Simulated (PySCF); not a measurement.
# CdN (quartet): the SCF solver's settings, part 4 of 4

PySCF 2.14.0; each run moves one setting of the base script, with the edits that it forces. The steps go on from the part before.

### Step 6. Level shift 0.1 hartree

Edit 4 changes level shift: none → 0.1 hartree.

File input.py:

```python
from pyscf import gto, scf, mcscf, mrpt

mol = gto.M(
    atom='Cd 0 0 0; N 0 0 1.952',
    basis='crenbl',
    ecp={'Cd': 'crenbl', 'N': 'crenbl'},
    charge=0,
    spin=3,
    verbose=4,
)
mf = scf.ROHF(mol)
mf.level_shift = 0.1
mf.kernel()
mc = mcscf.CASSCF(mf, 4, 3)
mc.kernel()
mc.analyze()
mrpt.NEVPT(mc).kernel()
mf.dip_moment()
print('orbital energies (hartree):', mf.mo_energy[..., max(0, mol.nelec[1]-3):mol.nelec[0]+3].round(4))
```

Started as:

```bash
OMP_NUM_THREADS=1 python input.py
```

The program printed:

```text
[lines on the frontier levels of each cycle are left out]
[... 24 set-up lines left out, the same as in an earlier log ...]
level_shift factor = 0.1
[... 11 set-up lines left out, the same as in an earlier log ...]
init E= -140.948939003683
cycle= 1 E= -174.924913773716  delta_E=  -34  |g|= 2.34  |ddm|= 6.83
cycle= 2 E= -174.704168994372  delta_E= 0.221  |g|= 2.02  |ddm|= 2.52
cycle= 3 E= -175.438927613352  delta_E= -0.735  |g|= 0.318  |ddm|= 1.26
cycle= 4 E= -175.477330586014  delta_E= -0.0384  |g|= 0.132  |ddm|= 0.493
cycle= 5 E= -175.483739087128  delta_E= -0.00641  |g|= 0.0307  |ddm|= 0.136
cycle= 6 E= -175.484939919237  delta_E= -0.0012  |g|= 0.0178  |ddm|= 0.0927
cycle= 7 E= -175.485940823245  delta_E= -0.001  |g|= 0.0147  |ddm|= 0.0801
cycle= 8 E= -175.487135761003  delta_E= -0.00119  |g|= 0.0106  |ddm|= 0.108
cycle= 9 E= -175.488295997708  delta_E= -0.00116  |g|= 0.00972  |ddm|= 0.248
cycle= 10 E= -175.4881431612  delta_E= 0.000153  |g|= 0.00756  |ddm|= 0.111
cycle= 11 E= -175.488356983367  delta_E= -0.000214  |g|= 0.00122  |ddm|= 0.0808
cycle= 12 E= -175.488357976722  delta_E= -9.93e-07  |g|= 0.00109  |ddm|= 0.0142
cycle= 13 E= -175.488359878662  delta_E= -1.9e-06  |g|= 0.000411  |ddm|= 0.0108
cycle= 14 E= -175.48836016299  delta_E= -2.84e-07  |g|= 9.57e-05  |ddm|= 0.00195
cycle= 15 E= -175.488360200514  delta_E= -3.75e-08  |g|= 4.61e-05  |ddm|= 0.00142
cycle= 16 E= -175.488360203427  delta_E= -2.91e-09  |g|= 6.39e-06  |ddm|= 0.000276
cycle= 17 E= -175.488360203452  delta_E= -2.43e-11  |g|= 2.79e-06  |ddm|= 3.35e-05
Extra cycle  E= -175.488360203456  delta_E= -4.83e-12  |g|= 2.19e-06  |ddm|= 8.02e-06
converged SCF energy = -175.488360203456

******** <class 'pyscf.mcscf.mc1step.CASSCF'> ********
CAS (3e+0e, 4o), ncore = 11, nvir = 41
max_cycle_macro = 50
max_cycle_micro = 4
conv_tol = 1e-07
conv_tol_grad = None
orbital rotation max_stepsize = 0.02
orbital rotation threshold for CI restart = 0.01
augmented hessian ah_max_cycle = 30
augmented hessian ah_conv_tol = 1e-12
augmented hessian ah_linear dependence = 1e-14
augmented hessian ah_level shift = 1e-08
augmented hessian ah_start_tol = 2.5
augmented hessian ah_start_cycle = 3
augmented hessian ah_grad_trust_region = 3
kf_trust_region = 3
kf_interval = 4
ci_response_space = 4
ci_grad_trust_region = 3
with_dep4 0
natorb = False
canonicalization = True
sorting_mo_energy = False
ao2mo_level = 2
internal_rotation = False
******** <class 'pyscf.fci.direct_spin1.FCISolver'> ********
max. cycles = 50
conv_tol = 1e-08
davidson only = False
linear dependence = 1e-12
level shift = 0.001
max iter space = 12
nroots = 1
pspace_size = 400
spin = None
CASCI E = -175.488360203458  S^2 = 3.7500000
Set conv_tol_grad to 0.000316228
macro iter   1 (  1 JK    1 micro), CASSCF E = -175.488360203458  dE =  0.00000000e+00  S^2 = 3.7500000
               |grad[o]|=1.89e-06  |grad[c]|=5.33e-15  |ddm|=    0  |maxRot[o]|=    0
1-step CASSCF converged in   1 macro (  1 JK   1 micro) steps
CASSCF canonicalization
Density matrix diagonal elements [1.00000000e+00 1.00000000e+00 1.00000000e+00 3.50370365e-12]
CASSCF energy = -175.488360203458
CASCI E = -175.488360203458  E(CI) = -2.29875616376526  S^2 = 3.7500000
Natural occ [1.00000000e+00 1.00000000e+00 1.00000000e+00 8.63839073e-17]
Natural orbital (expansion on meta-Lowdin AOs) in CAS space
               #1        #2        #3        #4
0 Cd 4s          0.00000  -0.01443   0.00000  -0.00000
0 Cd 5s          0.00000  -0.77313   0.00000  -0.00000
0 Cd 6s          0.00000  -0.07870   0.00000   0.00000
0 Cd 7s         -0.00000   0.00570  -0.00000   0.00000
0 Cd 8s         -0.00000   0.03589  -0.00000  -0.00000
0 Cd 4px        -0.00000   0.01642  -0.00000   0.00000
0 Cd 4py        -0.01387  -0.00000   0.01165  -0.00678
0 Cd 4pz        -0.01165  -0.00000  -0.01387  -0.03881
0 Cd 5px        -0.00000   0.02588  -0.00000  -0.00000
0 Cd 5py        -0.01618  -0.00000   0.01358   0.00160
0 Cd 5pz         0.01358   0.00000   0.01618  -0.00917
0 Cd 6px        -0.00000   0.07018  -0.00000   0.00000
0 Cd 6py        -0.07064  -0.00000   0.05930  -0.15671
0 Cd 6pz        -0.05930  -0.00000  -0.07064  -0.89696
0 Cd 7px        -0.00000   0.33941  -0.00000  -0.00000
0 Cd 7py        -0.00746  -0.00000   0.00626   0.05860
0 Cd 7pz        -0.00626  -0.00000  -0.00746   0.33542
0 Cd 8px         0.00000  -0.04738   0.00000  -0.00000
0 Cd 8py         0.00804   0.00000  -0.00675  -0.03187
0 Cd 8pz        -0.00675  -0.00000  -0.00804   0.18244
0 Cd 4dxy        0.03908   0.00000   0.04655  -0.02220
0 Cd 4dyz       -0.00000   0.06143   0.00000   0.00000
0 Cd 4dz^2       0.04655   0.00000  -0.03908  -0.00388
0 Cd 4dxz        0.00000  -0.00000   0.00000  -0.00000
0 Cd 4dx2-y2     0.00000   0.00000  -0.00000   0.00000
0 Cd 5dxy        0.05864   0.00000   0.06986  -0.00966
0 Cd 5dyz       -0.00000   0.16290   0.00000   0.00000
0 Cd 5dz^2       0.06986   0.00000  -0.05864  -0.00169
0 Cd 5dxz        0.00000  -0.00000  -0.00000   0.00000
0 Cd 5dx2-y2    -0.00000   0.00000   0.00000   0.00000
0 Cd 6dxy       -0.00425  -0.00000  -0.00506   0.03400
0 Cd 6dyz        0.00000  -0.07117   0.00000   0.00000
0 Cd 6dz^2      -0.00506  -0.00000   0.00425   0.00594
0 Cd 6dxz        0.00000  -0.00000   0.00000   0.00000
0 Cd 6dx2-y2    -0.00000   0.00000   0.00000   0.00000
0 Cd 7dxy       -0.01887  -0.00000  -0.02248   0.04950
0 Cd 7dyz       -0.00000   0.04342  -0.00000  -0.00000
0 Cd 7dz^2       0.02248   0.00000  -0.01887  -0.00865
0 Cd 7dxz        0.00000  -0.00000  -0.00000   0.00000
0 Cd 7dx2-y2    -0.00000   0.00000   0.00000   0.00000
1 N 2s          -0.00000   0.13759  -0.00000   0.00000
1 N 3s          -0.00000   0.09649  -0.00000  -0.00000
1 N 4s          -0.00000   0.04948  -0.00000  -0.00000
1 N 5s          -0.00000   0.05483  -0.00000   0.00000
1 N 2px          0.75533   0.00000  -0.63408  -0.01396
1 N 2py          0.63408   0.00000   0.75533  -0.07992
1 N 2pz         -0.00000   0.43086  -0.00000   0.00000
1 N 3px         -0.05409  -0.00000   0.04541  -0.01144
1 N 3py         -0.04541  -0.00000  -0.05409  -0.06545
1 N 3pz          0.00000  -0.12023   0.00000  -0.00000
1 N 4px          0.00040   0.00000  -0.00034  -0.01005
1 N 4py          0.00034  -0.00000   0.00040  -0.05755
1 N 4pz          0.00000  -0.00877   0.00000  -0.00000
1 N 5px          0.00331   0.00000  -0.00278   0.00297
1 N 5py          0.00278   0.00000   0.00331   0.01701
1 N 5pz         -0.00000   0.01069  -0.00000   0.00000
<mo_coeff-mcscf|mo_coeff-hf>  1      1        1.00000000
<mo_coeff-mcscf|mo_coeff-hf>  2      2        0.92838692
<mo_coeff-mcscf|mo_coeff-hf>  3      3        0.92838692
<mo_coeff-mcscf|mo_coeff-hf>  4      4        1.00000000
<mo_coeff-mcscf|mo_coeff-hf>  5      5        1.00000000
[... 124 lines left out ...]
 ** Mulliken atomic charges  **
charge of    0Cd =      0.74352
charge of    1N =     -0.74352
Mulliken spin population analysis on meta-Lowdin AOs:
 ** Mulliken pop on meta-lowdin orthogonal AOs  **
 ** Mulliken pop  **
pop of  0 Cd 4s           0.00021
pop of  0 Cd 5s           0.59773
pop of  0 Cd 6s           0.00619
pop of  0 Cd 7s           0.00003
pop of  0 Cd 8s           0.00129
pop of  0 Cd 4px          0.00027
pop of  0 Cd 4py          0.00033
pop of  0 Cd 4pz          0.00033
pop of  0 Cd 5px          0.00067
pop of  0 Cd 5py          0.00045
pop of  0 Cd 5pz          0.00045
pop of  0 Cd 6px          0.00492
pop of  0 Cd 6py          0.00851
pop of  0 Cd 6pz          0.00851
pop of  0 Cd 7px          0.11520
pop of  0 Cd 7py          0.00009
pop of  0 Cd 7pz          0.00009
pop of  0 Cd 8px          0.00224
pop of  0 Cd 8py          0.00011
pop of  0 Cd 8pz          0.00011
pop of  0 Cd 4dxy         0.00369
pop of  0 Cd 4dyz         0.00377
pop of  0 Cd 4dz^2        0.00369
pop of  0 Cd 4dxz         0.00000
pop of  0 Cd 4dx2-y2      0.00000
pop of  0 Cd 5dxy         0.00832
pop of  0 Cd 5dyz         0.02654
pop of  0 Cd 5dz^2        0.00832
pop of  0 Cd 5dxz         0.00000
pop of  0 Cd 5dx2-y2      0.00000
pop of  0 Cd 6dxy         0.00004
pop of  0 Cd 6dyz         0.00507
pop of  0 Cd 6dz^2        0.00004
pop of  0 Cd 6dxz         0.00000
pop of  0 Cd 6dx2-y2      0.00000
pop of  0 Cd 7dxy         0.00086
pop of  0 Cd 7dyz         0.00189
pop of  0 Cd 7dz^2        0.00086
pop of  0 Cd 7dxz         0.00000
pop of  0 Cd 7dx2-y2      0.00000
pop of  1 N 2s            0.01893
pop of  1 N 3s            0.00931
pop of  1 N 4s            0.00245
pop of  1 N 5s            0.00301
pop of  1 N 2px           0.97259
pop of  1 N 2py           0.97259
pop of  1 N 2pz           0.18564
pop of  1 N 3px           0.00499
pop of  1 N 3py           0.00499
pop of  1 N 3pz           0.01446
pop of  1 N 4px           0.00000
pop of  1 N 4py           0.00000
pop of  1 N 4pz           0.00008
pop of  1 N 5px           0.00002
pop of  1 N 5py           0.00002
pop of  1 N 5pz           0.00011
 ** Mulliken atomic charges  **
charge of    0Cd =     19.18917
charge of    1N =      2.81083
spop of 0 Cd 4s         0.00021
spop of 0 Cd 5s         0.59773
spop of 0 Cd 6s         0.00619
spop of 0 Cd 7s         0.00003
spop of 0 Cd 8s         0.00129
spop of 0 Cd 4px        0.00027
spop of 0 Cd 4py        0.00033
spop of 0 Cd 4pz        0.00033
spop of 0 Cd 5px        0.00067
spop of 0 Cd 5py        0.00045
spop of 0 Cd 5pz        0.00045
spop of 0 Cd 6px        0.00492
spop of 0 Cd 6py        0.00851
spop of 0 Cd 6pz        0.00851
spop of 0 Cd 7px        0.11520
spop of 0 Cd 7py        0.00009
spop of 0 Cd 7pz        0.00009
spop of 0 Cd 8px        0.00224
spop of 0 Cd 8py        0.00011
spop of 0 Cd 8pz        0.00011
spop of 0 Cd 4dxy       0.00369
spop of 0 Cd 4dyz       0.00377
spop of 0 Cd 4dz^2      0.00369
spop of 0 Cd 4dxz       0.00000
spop of 0 Cd 4dx2-y2    0.00000
spop of 0 Cd 5dxy       0.00832
spop of 0 Cd 5dyz       0.02654
spop of 0 Cd 5dz^2      0.00832
spop of 0 Cd 5dxz       0.00000
spop of 0 Cd 5dx2-y2    0.00000
spop of 0 Cd 6dxy       0.00004
spop of 0 Cd 6dyz       0.00507
spop of 0 Cd 6dz^2      0.00004
spop of 0 Cd 6dxz       0.00000
spop of 0 Cd 6dx2-y2    0.00000
spop of 0 Cd 7dxy       0.00086
spop of 0 Cd 7dyz       0.00189
spop of 0 Cd 7dz^2      0.00086
spop of 0 Cd 7dxz       0.00000
spop of 0 Cd 7dx2-y2    0.00000
spop of 1 N 2s          0.01893
spop of 1 N 3s          0.00931
spop of 1 N 4s          0.00245
spop of 1 N 5s          0.00301
spop of 1 N 2px         0.97259
spop of 1 N 2py         0.97259
spop of 1 N 2pz         0.18564
spop of 1 N 3px         0.00499
spop of 1 N 3py         0.00499
spop of 1 N 3pz         0.01446
spop of 1 N 4px         0.00000
spop of 1 N 4py         0.00000
spop of 1 N 4pz         0.00008
spop of 1 N 5px         0.00002
spop of 1 N 5py         0.00002
spop of 1 N 5pz         0.00011
Mulliken atomic spins:
spin of  0Cd =      0.81083
spin of  1N =      2.18917

******** <class 'pyscf.mrpt.nevpt2.NEVPT'> ********
NEVPT2 (3e+0e, 4o), ncore = 11, nvir = 41
root = 0

WARN: Active orbitals [3] (occs = [8.63839073e-17]) are canonicalized with external orbitals

Natural occ [1.00000000e+00 1.00000000e+00 1.00000000e+00 8.63839073e-17]
Natural orbital (expansion on meta-Lowdin AOs) in CAS space
               #1        #2        #3        #4
0 Cd 4s          0.00000  -0.01443   0.00000   0.00000
0 Cd 5s          0.00000  -0.77313   0.00000  -0.00000
0 Cd 6s          0.00000  -0.07870   0.00000  -0.00000
0 Cd 7s         -0.00000   0.00570  -0.00000  -0.00000
0 Cd 8s         -0.00000   0.03589  -0.00000   0.00000
0 Cd 4px        -0.00000   0.01642  -0.00000   0.00000
0 Cd 4py        -0.01387  -0.00000   0.01165  -0.03881
0 Cd 4pz        -0.01165  -0.00000  -0.01387   0.00678
0 Cd 5px        -0.00000   0.02588  -0.00000  -0.00000
0 Cd 5py        -0.01618  -0.00000   0.01358   0.00917
0 Cd 5pz         0.01358   0.00000   0.01618   0.00160
0 Cd 6px        -0.00000   0.07018  -0.00000   0.00000
0 Cd 6py        -0.07064  -0.00000   0.05930  -0.89696
0 Cd 6pz        -0.05930  -0.00000  -0.07064   0.15671
0 Cd 7px        -0.00000   0.33941  -0.00000  -0.00000
0 Cd 7py        -0.00746  -0.00000   0.00626   0.33542
0 Cd 7pz        -0.00626  -0.00000  -0.00746  -0.05860
0 Cd 8px         0.00000  -0.04738   0.00000  -0.00000
0 Cd 8py         0.00804   0.00000  -0.00675  -0.18244
0 Cd 8pz        -0.00675  -0.00000  -0.00804  -0.03187
0 Cd 4dxy        0.03908   0.00000   0.04655   0.00388
0 Cd 4dyz       -0.00000   0.06143   0.00000   0.00000
0 Cd 4dz^2       0.04655   0.00000  -0.03908  -0.02220
0 Cd 4dxz        0.00000  -0.00000   0.00000  -0.00000
0 Cd 4dx2-y2     0.00000   0.00000  -0.00000  -0.00000
0 Cd 5dxy        0.05864   0.00000   0.06986   0.00169
0 Cd 5dyz       -0.00000   0.16290   0.00000   0.00000
0 Cd 5dz^2       0.06986   0.00000  -0.05864  -0.00966
0 Cd 5dxz        0.00000  -0.00000  -0.00000  -0.00000
0 Cd 5dx2-y2    -0.00000   0.00000   0.00000  -0.00000
0 Cd 6dxy       -0.00425  -0.00000  -0.00506  -0.00594
0 Cd 6dyz        0.00000  -0.07117   0.00000   0.00000
0 Cd 6dz^2      -0.00506  -0.00000   0.00425   0.03400
0 Cd 6dxz        0.00000  -0.00000   0.00000   0.00000
0 Cd 6dx2-y2    -0.00000   0.00000   0.00000  -0.00000
0 Cd 7dxy       -0.01887  -0.00000  -0.02248  -0.00865
0 Cd 7dyz       -0.00000   0.04342  -0.00000  -0.00000
0 Cd 7dz^2       0.02248   0.00000  -0.01887  -0.04950
0 Cd 7dxz        0.00000  -0.00000  -0.00000  -0.00000
0 Cd 7dx2-y2    -0.00000   0.00000   0.00000  -0.00000
1 N 2s          -0.00000   0.13759  -0.00000   0.00000
1 N 3s          -0.00000   0.09649  -0.00000   0.00000
1 N 4s          -0.00000   0.04948  -0.00000  -0.00000
1 N 5s          -0.00000   0.05483  -0.00000   0.00000
1 N 2px          0.75533   0.00000  -0.63408  -0.07991
1 N 2py          0.63408   0.00000   0.75533   0.01396
1 N 2pz         -0.00000   0.43086  -0.00000   0.00000
1 N 3px         -0.05409  -0.00000   0.04541  -0.06545
1 N 3py         -0.04541  -0.00000  -0.05409   0.01144
1 N 3pz          0.00000  -0.12023   0.00000  -0.00000
1 N 4px          0.00040   0.00000  -0.00034  -0.05755
1 N 4py          0.00034  -0.00000   0.00040   0.01005
1 N 4pz          0.00000  -0.00877   0.00000  -0.00000
1 N 5px          0.00331   0.00000  -0.00278   0.01701
1 N 5py          0.00278   0.00000   0.00331  -0.00297
1 N 5pz         -0.00000   0.01069  -0.00000   0.00000
<CAS-nat-orb|mo-hf>  12     13       1.00000000
<CAS-nat-orb|mo-hf>  13     14       1.00000000
<CAS-nat-orb|mo-hf>  14     12       1.00000000
<CAS-nat-orb|mo-hf>  15     16       1.00000000
Sr    (-1)',   E = -0.00055073336312
Si    (+1)',   E = -0.00115020634739
Sijrs (0)  ,   E = -0.22443812853127
Sijr  (+1) ,   E = -0.01705955514248
Srsi  (-1) ,   E = -0.03899793071259
Srs   (-2) ,   E = -0.00484637834571
Sij   (+2) ,   E = -0.00061194873472
Sir   (0)' ,   E = -0.01785119726777
Nevpt2 Energy = -0.305506078445050
Dipole moment(X, Y, Z, Debye):  0.00000,  0.00000, -2.32950
orbital energies (hartree): [-0.7621 -0.736  -0.3953 -0.1457 -0.1457 -0.1268  0.058   0.058   0.1061]
```

Run time: 2.9 s. Hardware: 1 thread of Arm Neoverse N1, shared host.

Outcome: E(SCF) = -175.488360 Eh (no change), 17 cycles, E(CAS) − E(SCF) = 0.00000 Eh, NEVPT2 = -0.30551 Eh, μ = 2.33 D (of the SCF density).

Natural occupations of the active orbitals: 1.00, 1.00, 1.00, 0.00. All lie within 0.1 of a whole number.

### Step 7. Side by side

The summary covers parts 1 to 4.

| run | E(SCF) (hartree) | from base (eV) | cycles | SCF dipole (D) | after the SCF |
| --- | --- | --- | --- | --- | --- |
| base | -175.488360 | 0 | 16 | 2.33 | NEVPT2 correlation -8.313 eV (from the SCF energy, the CASSCF gain included) |
| initial guess hcore | -175.443480 | +1.2213 | 18 | 2.74 | NEVPT2 correlation -8.006 eV (from the SCF energy, the CASSCF gain included) |
| DIIS space 12 | -175.488360 | 0.0000 | 15 | 2.33 | NEVPT2 correlation -8.313 eV (from the SCF energy, the CASSCF gain included) |
| initial guess huckel | -175.488360 | 0.0000 | 17 | 2.33 | NEVPT2 correlation -8.313 eV (from the SCF energy, the CASSCF gain included) |
| level shift 0.1 hartree | -175.488360 | 0.0000 | 17 | 2.33 | NEVPT2 correlation -8.313 eV (from the SCF energy, the CASSCF gain included) |

Wall time on 1 thread of Arm Neoverse N1, shared host, start-up included: base 3 s; initial guess hcore 3 s; DIIS space 12 3.1 s; initial guess huckel 3 s; level shift 0.1 hartree 2.9 s.

Distance from each run's final energy (log10 hartree) by cycle:

| run | cycle 1 | cycle 2 | cycle 3 | cycle 5 | cycle 8 | cycle 12 |
| --- | --- | --- | --- | --- | --- | --- |
| base | -0.2 | 0.4 | 0.2 | -1.6 | -3.3 | -6.9 |
| initial guess hcore | 2.0 | 1.7 | 1.2 | 0.1 | -1.6 | -5.0 |
| DIIS space 12 | -0.2 | 0.4 | 0.2 | -1.6 | -3.3 | -6.9 |
| initial guess huckel | -1.8 | -1.9 | -2.2 | -2.4 | -2.6 | -5.8 |
| level shift 0.1 hartree | -0.2 | -0.1 | -1.3 | -2.3 | -2.9 | -5.7 |

What this shows: With DIIS space 12 or initial guess huckel or level shift 0.1 hartree the SCF ends at the base energy. With initial guess hcore the SCF ends in another solution, 1.22 eV higher: the path to self-consistency decides the state here. 
